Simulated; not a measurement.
# Monolayer RuSeS (1H type, a generated structure): relaxation and tunnelling images

Aim: relax monolayer RuSeS (1H type, a generated structure), then simulate its STM images at several biases.

Computed with an electronic-structure code (DFT PBE+D3(BJ), scalar-relativistic, plane waves, PAW, unless a step's input says otherwise).

## Step 1: Starting point

It takes space group P3m1 (No. 156, trigonal). The conventional cell has a = 3.341 Å, b = 3.341 Å, c = 20.137 Å, α = 90.00°, β = 90.00°, γ = 120.00°. Ru (site symmetry 3m) is surrounded by 3 S at 2.49 Å and 3 Se at 2.49 Å. Around S (site symmetry 3m) lie 3 Ru at 2.49 Å. Se (site symmetry 3m) has 3 Ru at 2.49 Å as nearest neighbours.

Structure file:

```xyz
3
Lattice="3.3413 0.0000 0.0000 -1.6706 2.8936 0.0000 0.0000 0.0000 20.1369" Properties=species:S:1:pos:R:3 pbc="T T T"
Ru    0.0000    0.0000   10.0684
S     0.0000    1.9291   11.6369
Se    0.0000    1.9291    8.5000
```

Free-standing sheet.

## Step 2: Relaxing the sheet and its cell in the plane

Input file input.yaml:

```yaml
crystal:
  lattice:
    - [3.34126976, 0.0, 0.0]
    - [-1.67063488, 2.89362449, 0.0]
    - [0.0, 0.0, 20.1368566705]
  atoms:
    - { symbol: Ru, position: [0.0, 0.0, 0.5], spin: 1.0 }
    - { symbol: S, position: [0.33333333, 0.66666667, 0.5778884391] }
    - { symbol: Se, position: [0.33333333, 0.66666667, 0.4221115609] }
basis:
  ecutwfc: 420
  fft_grid_basis: typed
kpoints:
  mp_grid: { grid: [12, 12, 1] }
hamiltonian:
  xc: pbe
  dispersion: d3bj
scf:
  occupations: { method: gaussian, width: 0.05 }
output:
  forces: true
  eigenvalues: true
  populations: true
  stress: true
efield:
  axis: 3
  dipole_correction: true
  ramp_width: 0.04
magnetization:
  spin_polarized: true
relax:
  adjacent_minimum: "off"
  f_tol: 0.02
  max_steps: 60
  cell: { fix: [c, alpha, beta], stress_tol: 0.05 }
```

Command:

```console
$ dft run input.yaml --threads 1 --pin off --max-ram 2211MiB --backend cpu --events-out ev --progress --plain --runs-dir out
```

The program printed:

```text
Warning: RAYON_NUM_THREADS=1 ignored (pool sized by the plan → 1); use --threads N
Engine: dft, x86_64-unknown-linux-gnu
Pseudopotentials: kind: paw
Pseudopotential: Ru, paw, valence charge 16, recommended cutoff 420 eV (normal), Ru.paw
Pseudopotential: S, paw, valence charge 6, recommended cutoff 420 eV (normal), S.paw
Pseudopotential: Se, paw, valence charge 16, recommended cutoff 420 eV (normal), Se.paw
Functional definition: PBE
  parameter kappa = 0.804
  parameter beta = 0.06672455060314922
  exchange = pbe_x(kappa = kappa, mu = beta*pi^2/3)
  correlation = pbe_c(beta = beta)
Crystal: 3 atoms, lattice volume = 194.691 Å³
Basis set: ecut = 420 eV, 3847 PW (Γ), exchange–correlation on 48×48×270 points (8 copies of the dense FFT grid, shifted against one another)
Bands: 24, of which v1, the nominal top of the filled ones, is band 19 counted from 1 (18 counted from 0)
Symmetry: 6 space group operations
k-points: 19 of 144 (time reversal used)
Non-local potential: Ru, projectors of the file, l = 0: 3, l = 1: 2, l = 2: 2, l = 3: 1
Non-local potential: S, projectors of the file, l = 0: 2, l = 1: 2, l = 2: 2
Non-local potential: Se, projectors of the file, l = 0: 2, l = 1: 2, l = 2: 3, l = 3: 1
PAW form: soft (Blöchl's): semilocal exchange-correlation on the pseudo side does not see the compensation charge
PAW one-centre angular grid: Ru, 590 points (default); XC on 64 Gauss nodes
PAW one-centre angular grid: S, 110 points (default); XC on 64 Gauss nodes
PAW one-centre angular grid: Se, 590 points (default); XC on 64 Gauss nodes
Initial density: superposition of atomic densities (neutral atoms: chi_scale 0, normalization atom)
Starting moments: Σ|m| = 1 μB on 1 of 3 sites
Initial wavefunctions: pseudopotential atomic-orbital guess
Functional: x = pbe(κ = 0.804, μ = 0.2195149727645171), c = pbe(β = 0.06672455060314922)
SCF iter   1: F=—  HF=-12251.585754 eV  |F-HF|=—  |Δ(HF+E_count)|=         —  Δρ=1.99e-2 (↑1.99e-2 ↓1.81e-2)  dr2=3.29e0  dr2_m=3.93e-2  M=1.134 μB ∫|m|=1.142 μB  β_m=1.00  ethr=3.10e-3  p=-0.000 e·Å  D=-4.26e-8 V/Å  ΔV_dip=0.00 eV  dr2_dipole=2.00e-1  V_vac-E_F(+/−)=5.16/5.16 eV  ⟨swp⟩=9.1  Hψ=5033  notcnv=0
Mixer restart at iter 1: flushing history
efield: sawtooth ramp at fractional position 0.9800 (placed from the atoms, in the widest stretch of the axis that holds none; the zero of the levels goes with the place), width 0.0400; the density the first Hamiltonian is built on has a dipole p = -0.000 e·Å; the dipole correction subtracts the counter field D = -4.26e-8 V/Å, which shifts the + side's vacuum level by +0.00 eV against the − side's; the planar-averaged density in the ramp window peaks in size at 1.2e-6 e/Å³
preconditioner: auto → LDOS  [metal: Δε(μ)=0.049 eV  Ē_g=8.643 eV  σ=0.050 eV  W_gap=0.48  n_scr=12 (ndim 8)  ℏωp=11.9 eV  f_vac=0.665  D(μ)=2.37/eV (n_scr^D=8)]
spin=Collinear: LDOS preconditioning applied to the charge; magnetization (m = ρ↑ − ρ↓) channel mixes plain (no charge-response kernel on spin).
SCF iter   2: F=—  HF=-12250.995205 eV  |F-HF|=—  |Δ(HF+E_count)|=   5.91e-1  Δρ=1.15e-2 (↑1.15e-2 ↓1.13e-2)  dr2=1.27e0  dr2_m=3.14e-3  M=1.174 μB ∫|m|=1.183 μB  β_m=1.00  ethr=3.10e-3  p=-0.026 e·Å  D=-2.38e-2 V/Å  ΔV_dip=0.48 eV  dr2_dipole=9.38e-2  V_vac-E_F(+/−)=5.17/4.69 eV  ⟨swp⟩=2.2  Hψ=1580  notcnv=0  defer=29  κ⁻¹=1.0e0(r=1)
SCF iter   3: F=—  HF=-12250.790014 eV  |F-HF|=—  |Δ(HF+E_count)|=   2.05e-1  Δρ=3.97e-3 (↑3.97e-3 ↓3.93e-3)  dr2=7.76e-2  dr2_m=5.79e-3  M=1.111 μB ∫|m|=1.125 μB  β_m=1.00  ethr=3.10e-3  p=-0.053 e·Å  D=-4.94e-2 V/Å  ΔV_dip=1.00 eV  dr2_dipole=2.76e-3  V_vac-E_F(+/−)=5.19/4.19 eV  ⟨swp⟩=2.3  Hψ=1580  notcnv=0  defer=29  κ⁻¹=2.1e-2(r=2)
SCF iter   4: F=—  HF=-12250.815610 eV  |F-HF|=—  |Δ(HF+E_count)|=         —  Δρ=2.46e-3 (↑2.46e-3 ↓2.33e-3)  dr2=1.19e-2  dr2_m=6.26e-3  M=0.905 μB ∫|m|=0.914 μB  β_m=1.00  ethr=2.04e-4  p=-0.048 e·Å  D=-4.44e-2 V/Å  ΔV_dip=0.89 eV  dr2_dipole=1.56e-3  V_vac-E_F(+/−)=5.20/4.31 eV  ⟨swp⟩=2.9  Hψ=1708  notcnv=0  defer=25  κ⁻¹=2.1e-2(r=2)
SCF iter   5: F=—  HF=-12250.816298 eV  |F-HF|=—  |Δ(HF+E_count)|=   6.88e-4  Δρ=1.80e-3 (↑1.65e-3 ↓1.80e-3)  dr2=7.99e-3  dr2_m=2.11e-3  M=0.866 μB ∫|m|=0.872 μB  β_m=1.00  ethr=3.13e-5  p=-0.047 e·Å  D=-4.40e-2 V/Å  ΔV_dip=0.89 eV  dr2_dipole=1.36e-3  V_vac-E_F(+/−)=5.16/4.27 eV  ⟨swp⟩=2.0  Hψ=1276  notcnv=0  defer=25  κ⁻¹=9.8e-4(r=3)
SCF iter   6: F=—  HF=-12250.812366 eV  |F-HF|=—  |Δ(HF+E_count)|=   3.93e-3  Δρ=1.04e-3 (↑9.65e-4 ↓1.04e-3)  dr2=3.49e-3  dr2_m=3.10e-4  M=0.829 μB ∫|m|=0.835 μB  β_m=1.00  ethr=2.10e-5  p=-0.043 e·Å  D=-4.04e-2 V/Å  ΔV_dip=0.81 eV  dr2_dipole=5.06e-4  V_vac-E_F(+/−)=5.07/4.26 eV  ⟨swp⟩=2.3  Hψ=1388  notcnv=0  defer=25  κ⁻¹=1.2e-4(r=4)
SCF iter   7: F=—  HF=-12250.812938 eV  |F-HF|=—  |Δ(HF+E_count)|=   5.72e-4  Δρ=8.10e-4 (↑8.10e-4 ↓7.71e-4)  dr2=8.16e-4  dr2_m=7.50e-4  M=0.934 μB ∫|m|=0.940 μB  β_m=1.00  ethr=9.18e-6  p=-0.043 e·Å  D=-4.03e-2 V/Å  ΔV_dip=0.81 eV  dr2_dipole=6.21e-5  V_vac-E_F(+/−)=5.08/4.26 eV  ⟨swp⟩=2.3  Hψ=1248  notcnv=0  defer=25  κ⁻¹=5.6e-5(r=5)
SCF iter   8: F=—  HF=-12250.813049 eV  |F-HF|=—  |Δ(HF+E_count)|=   1.10e-4  Δρ=4.14e-4 (↑4.14e-4 ↓3.36e-4)  dr2=3.10e-4  dr2_m=1.28e-4  M=1.000 μB ∫|m|=1.008 μB  β_m=1.00  ethr=2.15e-6  p=-0.043 e·Å  D=-4.03e-2 V/Å  ΔV_dip=0.81 eV  dr2_dipole=2.17e-6  V_vac-E_F(+/−)=5.09/4.28 eV  ⟨swp⟩=2.2  Hψ=1556  notcnv=0  defer=25  κ⁻¹=3.3e-5(r=6)
SCF iter   9: F=—  HF=-12250.813873 eV  |F-HF|=—  |Δ(HF+E_count)|=   8.25e-4  Δρ=1.11e-4 (↑1.11e-4 ↓9.87e-5)  dr2=6.34e-5  dr2_m=4.86e-6  M=0.993 μB ∫|m|=1.001 μB  β_m=1.00  ethr=8.16e-7  p=-0.043 e·Å  D=-3.97e-2 V/Å  ΔV_dip=0.80 eV  dr2_dipole=1.14e-5  V_vac-E_F(+/−)=5.08/4.28 eV  ⟨swp⟩=2.0  Hψ=1533  notcnv=0  defer=25  κ⁻¹=2.2e-5(r=7)
SCF iter  10: F=—  HF=-12250.813728 eV  |F-HF|=—  |Δ(HF+E_count)|=   1.45e-4  Δρ=8.56e-5 (↑8.56e-5 ↓6.21e-5)  dr2=8.26e-6  dr2_m=6.92e-6  M=0.976 μB ∫|m|=0.983 μB  β_m=1.00  ethr=1.67e-7  p=-0.043 e·Å  D=-3.98e-2 V/Å  ΔV_dip=0.80 eV  dr2_dipole=3.98e-7  V_vac-E_F(+/−)=5.08/4.28 eV  ⟨swp⟩=2.1  Hψ=1351  notcnv=0  defer=25  κ⁻¹=1.9e-6(r=8)
SCF iter  11: F=—  HF=-12250.813702 eV  |F-HF|=—  |Δ(HF+E_count)|=   2.66e-5  Δρ=6.61e-5 (↑4.36e-5 ↓6.61e-5)  dr2=3.73e-6  dr2_m=4.57e-6  M=0.978 μB ∫|m|=0.985 μB  β_m=1.00  ethr=2.17e-8  p=-0.043 e·Å  D=-4.00e-2 V/Å  ΔV_dip=0.80 eV  dr2_dipole=3.14e-8  V_vac-E_F(+/−)=5.08/4.28 eV  ⟨swp⟩=2.6  Hψ=1800  notcnv=0  defer=25  κ⁻¹=1.4e-6(r=8)
SCF iter  12: F=—  HF=-12250.813709 eV  |F-HF|=—  |Δ(HF+E_count)|=   7.51e-6  Δρ=3.03e-5 (↑2.41e-5 ↓3.03e-5)  dr2=3.83e-7  dr2_m=1.22e-6  M=0.975 μB ∫|m|=0.982 μB  β_m=1.00  ethr=9.81e-9  p=-0.043 e·Å  D=-3.99e-2 V/Å  ΔV_dip=0.80 eV  dr2_dipole=1.03e-9  V_vac-E_F(+/−)=5.08/4.28 eV  ⟨swp⟩=2.0  Hψ=1335  notcnv=0  defer=25  κ⁻¹=1.1e-5(r=8)
SCF iter  13: F=—  HF=-12250.813712 eV  |F-HF|=—  |Δ(HF+E_count)|=   2.28e-6  Δρ=1.27e-5 (↑1.18e-5 ↓1.27e-5)  dr2=7.66e-8  dr2_m=2.41e-7  M=0.973 μB ∫|m|=0.980 μB  β_m=1.00  ethr=1.01e-9  p=-0.043 e·Å  D=-3.99e-2 V/Å  ΔV_dip=0.80 eV  dr2_dipole=3.64e-10  V_vac-E_F(+/−)=5.08/4.28 eV  ⟨swp⟩=2.0  Hψ=1635  notcnv=0  defer=25  κ⁻¹=9.3e-6(r=8)
SCF iter  14: F=—  HF=-12250.813712 eV  |F-HF|=—  |Δ(HF+E_count)|=   8.08e-7  Δρ=5.03e-6 (↑4.21e-6 ↓5.03e-6)  dr2=1.58e-8  dr2_m=3.25e-8  M=0.972 μB ∫|m|=0.978 μB  β_m=1.00  ethr=2.02e-10  p=-0.043 e·Å  D=-3.99e-2 V/Å  ΔV_dip=0.80 eV  dr2_dipole=2.09e-10  V_vac-E_F(+/−)=5.08/4.28 eV  ⟨swp⟩=3.0  Hψ=1733  notcnv=0  defer=25  κ⁻¹=3.1e-6(r=8)
SCF iter  15: F=—  HF=-12250.813713 eV  |F-HF|=—  |Δ(HF+E_count)|=   2.61e-7  Δρ=1.40e-6 (↑1.26e-6 ↓1.40e-6)  dr2=4.05e-9  dr2_m=6.27e-10  M=0.971 μB ∫|m|=0.978 μB  β_m=1.00  ethr=4.17e-11  p=-0.043 e·Å  D=-3.99e-2 V/Å  ΔV_dip=0.80 eV  dr2_dipole=8.23e-12  V_vac-E_F(+/−)=5.08/4.28 eV  ⟨swp⟩=2.9  Hψ=1801  notcnv=0  defer=25  κ⁻¹=6.1e-7(r=8)
SCF iter  16: F=-12250.813713 eV  HF=-12250.813713 eV  |F-HF|=1.55e-8  |Δ(HF+E_count)|=   5.41e-8  Δρ=9.51e-7 (↑5.42e-7 ↓9.51e-7)  dr2=1.47e-9  dr2_m=1.89e-10  M=0.971 μB ∫|m|=0.978 μB  ethr=1.07e-11  p=-0.043 e·Å  D=-3.99e-2 V/Å  ΔV_dip=0.80 eV  dr2_dipole=3.24e-13  V_vac-E_F(+/−)=5.08/4.28 eV  ⟨swp⟩=6.1  Hψ=3899  notcnv=0
SCF 1 converged in 16 iterations: F = -12250.813713 eV  dr2 = 1.47e-9
relax step   1: F+E_penalty+E_count = -12250.81371271 eV  Δ(F+E_penalty+E_count) = +0.000e0 eV  max|allowed force component| = 1.568e0 eV/Å  Δτ_max = 0.0000 Å  P = -1.643 GPa  Ω = 194.691 Å³  fix = [c, alpha, beta]  reactions: c -2.487 GPa  (16 SCF iters, dr2 threshold 1.00e-7 eV, accepted)
[... from here on, the SCF cycles and remarks between the steps are left out ...]
relax step   2: F+E_penalty+E_count = -12251.00512247 eV  Δ(F+E_penalty+E_count) = -1.914e-1 eV  max|allowed force component| = 7.728e-1 eV/Å  Δτ_max = 0.1386 Å  P = +0.300 GPa  Ω = 196.497 Å³  energy of the carried Pulay correction = -8.410e-5 eV  fix = [c, alpha, beta]  reactions: c +0.329 GPa  (24 SCF iters, dr2 threshold 3.00e-7 eV, accepted)
relax step   3: F+E_penalty+E_count = -12251.02422386 eV  Δ(F+E_penalty+E_count) = -1.910e-2 eV  max|allowed force component| = 3.457e-1 eV/Å  Δτ_max = 0.0304 Å  P = +0.250 GPa  Ω = 197.486 Å³  energy of the carried Pulay correction = -1.298e-4 eV  fix = [c, alpha, beta]  reactions: c +0.621 GPa  (13 SCF iters, dr2 threshold 3.00e-7 eV, accepted)
relax step   4: F+E_penalty+E_count = -12251.05013422 eV  Δ(F+E_penalty+E_count) = -2.591e-2 eV  max|allowed force component| = 3.327e-1 eV/Å  Δτ_max = 0.0426 Å  P = -0.070 GPa  Ω = 195.086 Å³  energy of the carried Pulay correction = -1.849e-5 eV  fix = [c, alpha, beta]  reactions: c +0.246 GPa  (19 SCF iters, dr2 threshold 3.00e-7 eV, accepted)
relax step   5: F+E_penalty+E_count = -12251.02724727 eV  Δ(F+E_penalty+E_count) = +2.289e-2 eV  max|allowed force component| = 8.717e-1 eV/Å  Δτ_max = 0.1954 Å  P = -0.743 GPa  Ω = 183.083 Å³  energy of the carried Pulay correction = +5.596e-4 eV  fix = [c, alpha, beta]  (69 SCF iters, dr2 threshold 3.00e-7 eV, rejected (line search))
relax step   6: F+E_penalty+E_count = -12251.06114906 eV  Δ(F+E_penalty+E_count) = -1.101e-2 eV  max|allowed force component| = 1.776e-1 eV/Å  Δτ_max = 0.0935 Å  P = -0.381 GPa  Ω = 187.723 Å³  energy of the carried Pulay correction = +3.318e-4 eV  fix = [c, alpha, beta]  reactions: c -0.418 GPa  (19 SCF iters, accepted)
relax step   7: F+E_penalty+E_count = -12251.06306985 eV  Δ(F+E_penalty+E_count) = -1.921e-3 eV  max|allowed force component| = 7.061e-2 eV/Å  Δτ_max = 0.0071 Å  P = -0.152 GPa  Ω = 187.380 Å³  energy of the carried Pulay correction = +3.485e-4 eV  fix = [c, alpha, beta]  reactions: c -0.148 GPa  (10 SCF iters, dr2 threshold 3.00e-7 eV, accepted)
relax step   8: F+E_penalty+E_count = -12251.06353061 eV  Δ(F+E_penalty+E_count) = -4.608e-4 eV  max|allowed force component| = 1.109e-2 eV/Å  Δτ_max = 0.0076 Å  P = +0.010 GPa  Ω = 187.179 Å³  energy of the carried Pulay correction = +3.583e-4 eV  fix = [c, alpha, beta]  reactions: c +0.002 GPa  (12 SCF iters, dr2 threshold 3.00e-7 eV, accepted)
relax step   9: F+E_penalty+E_count = -12251.06314320 eV  Δ(F+E_penalty+E_count) = +3.874e-4 eV  max|allowed force component| = 1.090e-2 eV/Å  Δτ_max = 0.0000 Å  P = +0.012 GPa  Ω = 187.179 Å³  fix = [c, alpha, beta]  reactions: c +0.004 GPa  stress off target by 1.66e-2 GPa on what of the cell is left free  SCF on the basis re-selected at this cell (its energy is not comparable with the rows above)  (9 SCF iters)
basis re-selected at this cell: Δ(F+E_penalty+E_count) = +3.874e-4 eV, ΔP = +0.002 GPa vs the last step (what re-selecting the basis moved, of the pressure what is left beyond the Pulay correction that the steps carried, after the strain that the cell walked since its last selection, with what the two solves' SCF thresholds leave and, on support functions, any second-order correction that the steps lacked; it is no measure of the basis error at this ecutwfc). This SCF's stress stands 1.66e-2 GPa from its target on what of the cell is left free (relax.cell.stress_tol is 5.00e-2 GPa) and its largest allowed force component is 1.09e-2 eV/Å (relax.f_tol is 2.00e-2 eV/Å): within both
SCF converged after 9 iterations
Stability not checked: this state was not tested for a lower state beside it, because the mixer in use, unlike msr1, does not test its closes by its own steps (another_mixer; see scf.mixing.algorithm and scf.lower_state_search)
Magnetization: 0.3596 μB (19.1798 up, 18.8202 down)
Absolute magnetization: 0.3657 μB (∫|ρ↑−ρ↓|, with the PAW one-centre terms)
Spin contamination: 0.0008 ħ² per cell (⟨S²⟩ above its minimum at these occupations)
Per-site moments (μB) at R_I (Å): [(0.21497702318224074, 0.9527459623510581), (0.0038118743675138894, 0.9527459623510581), (0.050762267033781616, 1.0619609093170759)]
Free energy (F): -12251.063143 eV
Harris-Foulkes:  -12251.063143 eV  (|F-HF|=2.66e-10)
Internal energy: -12251.058502 eV  (E = F + TS)
E sigma→0 (E₀):  -12251.060823 eV
Entropy (-TS):   -0.004641 eV (-1.547 meV/atom)
Fermi energy:    0.205642 eV
Dipole field:    D = -0.011035 V/Å  (p = -0.011415 e·Å, saw-weighted, corrected)
Work function:   Φ+ = 4.9731 eV   Φ− = 4.7509 eV
Levels:          The Fermi level and band energies are counted from a zero that moves with the ramp; work functions are not
--- Per-component energies (eV) ---
  E_band       = -993.697274
  E_kinetic    = 739.874081
  E_local      = -33376.896663  (includes V_loc(G=0)·N_el)
  E_nonlocal   = -220.767999
  E_hartree    = 16149.003025
  E_xc         = -390.864370
  E_vxc        = -423.513691  (∫ρ·V_xc dr)
  E_paw        = -5973.922421  (= ΣΔE_a)
  E_vpaw       = -10.236565  (= ΣTr[D̂ρ^β])
  E_aug_tail   = -0.000786  (compensation charges beyond the density's cutoff)
  E_efield     = 0.000063  (sawtooth field / dipole correction)
  E_vefield    = -0.161629  (∫n·V_field dr)
  E_ewald      = 10823.405086
  E_disp       = -0.888518  (pairwise vdW)
  E_smearing   = -0.004641  (= −TS)
  E_closure    = -0.000000  (closes the sum)
  Σ components = -12251.063143   (vs F -12251.063143, Δ=0.00e0)
--- Forces (eV/Å), atoms counted from 1 ---
  atom   1  Ru    -0.00000000     0.00000000     0.01090451
  atom   2  S      0.00000000    -0.00000000    -0.00315024
  atom   3  Se    -0.00000000    -0.00000000    -0.00775324
  max |Σ_I F_I| component: 1.03e-6 eV/Å
--- Stress (GPa, compression-positive) ---
        0.016633      -0.000000      -0.000000
       -0.000000       0.016633      -0.000000
       -0.000000      -0.000000       0.003545
  P = ⅓ Tr σ = 0.0123 GPa (0.123 kbar)
--- Band table (eV; the first three rows and the last of 38) ---
  k-point 0 ↑: bands = ["-73.0266", "-48.2654", "-48.2654", "-48.2286", "-48.2286", "-48.2170", "-43.0474", "-43.0338", "-43.0338", "-15.0129", "-13.7733", "-6.2910", "-4.3369", "-4.3369", "-2.7477", "-2.7312", "-2.7312", "-0.8222", "1.5827", "1.5827", "1.9689", "1.9689", "4.1800", "4.8050"]
  k-point 1 ↑: bands = ["-73.0260", "-48.2654", "-48.2651", "-48.2287", "-48.2286", "-48.2168", "-43.0462", "-43.0416", "-43.0357", "-14.9230", "-13.7230", "-6.1964", "-4.4947", "-4.2872", "-3.1167", "-2.7940", "-2.4094", "-0.8687", "1.1654", "1.5904", "1.7164", "1.8910", "4.3740", "4.9402"]
  k-point 2 ↑: bands = ["-73.0243", "-48.2654", "-48.2643", "-48.2290", "-48.2287", "-48.2165", "-43.0637", "-43.0419", "-43.0409", "-14.6661", "-13.5796", "-5.9626", "-4.8393", "-4.1901", "-3.5421", "-2.8885", "-2.2906", "-1.0762", "0.4289", "1.2897", "1.4040", "2.0005", "4.7920", "5.3074"]
  k-point 18 ↓: bands = ["-72.8352", "-48.2519", "-48.2515", "-48.2204", "-48.2202", "-48.2055", "-42.9226", "-42.9074", "-42.8561", "-13.1662", "-12.5787", "-6.0798", "-5.3386", "-4.7572", "-4.4633", "-3.6986", "-2.8258", "-1.7040", "-0.6631", "1.1893", "1.3261", "2.5809", "5.7339", "6.2034"]
--- Relaxed structure (8 steps of the walk, 7 accepted, 1 SCFs on fresh bases) ---
  F+E_penalty+E_count = -12251.06314320 eV   max|allowed force component| = 1.090e-2 eV/Å   (the final SCF, on the basis selected at the relaxed cell)
  cell:  # Å, volume = 187.1788 Å³
    - [3.2761753488841365, -1.4803882589793777e-34, 1.7565538975254696e-128]
    - [-1.6380876744420683, 2.8372510793860086, 1.2546806662821532e-127]
    - [1.0586237157684982e-127, 9.342573138547151e-127, 20.1368566705]
  atoms:
    - { symbol: Ru, position: [-3.700743401630845e-17, -2.4671622953265837e-17, 0.5069682768484295] }
    - { symbol: S, position: [0.3333333333333333, 0.6666666666666665, 0.5727915324720299] }
    - { symbol: Se, position: [0.3333333333333333, 0.6666666666666665, 0.4202401906795408] }
--- Löwdin populations: 3 sites ---
  site symbol       q [e]    m [muB]
     0     Ru     15.7113     0.2449
     1      S      5.9985     0.0097
     2     Se     16.0844     0.1007
  spilling = 0.005415 (of n_electrons = 38.000000)
```

Wall time 3.3 min (1 thread of Intel Xeon 6975P-C (Granite Rapids), shared host); peak memory 0.71 GiB.

The steps of the relaxation:

```csv
step,energy from step 1 (eV/cell),largest force component (eV/Å)
1,0.0000,1.5676
2,-0.1914,0.7728
3,-0.2105,0.3457
4,-0.2364,0.3327
5,-0.2135,0.8717
6,-0.2474,0.1776
7,-0.2494,0.0706
8,-0.2498,0.0111
9,-0.2494,0.0109
```

Step 1 is the start. Step 9 repeats the geometry before it on a plane-wave basis chosen anew for that cell, so its energy need not be comparable with the rows above. Step 5 was tried and not accepted.

|  | before | after | change |
| --- | --- | --- | --- |
| a (Å) | 3.341 | 3.276 | -1.9 % |
| b (Å) | 3.341 | 3.276 | -1.9 % |
| γ (°) | 120.00 | 120.00 | -0.0 % |
| thickness between outer atoms (Å) | 3.137 | 3.072 | -2.1 % |

A dipole layer in the vacuum cancels the field that periodic copies would set up if the slab's two faces differ.

This gives work function 4.97 eV (top face), 4.75 eV (bottom face); dipole along +c -0.011 e·Å per cell.

## Step 3: The cell for the images

Clean surface before relaxation. Layers, bottom to top:

```csv
plane,atoms per cell,height over the lowest (Å)
1,Se,0.00
2,Ru,1.75
3,S,3.07
```

(Part 1 of 3 ends here.)
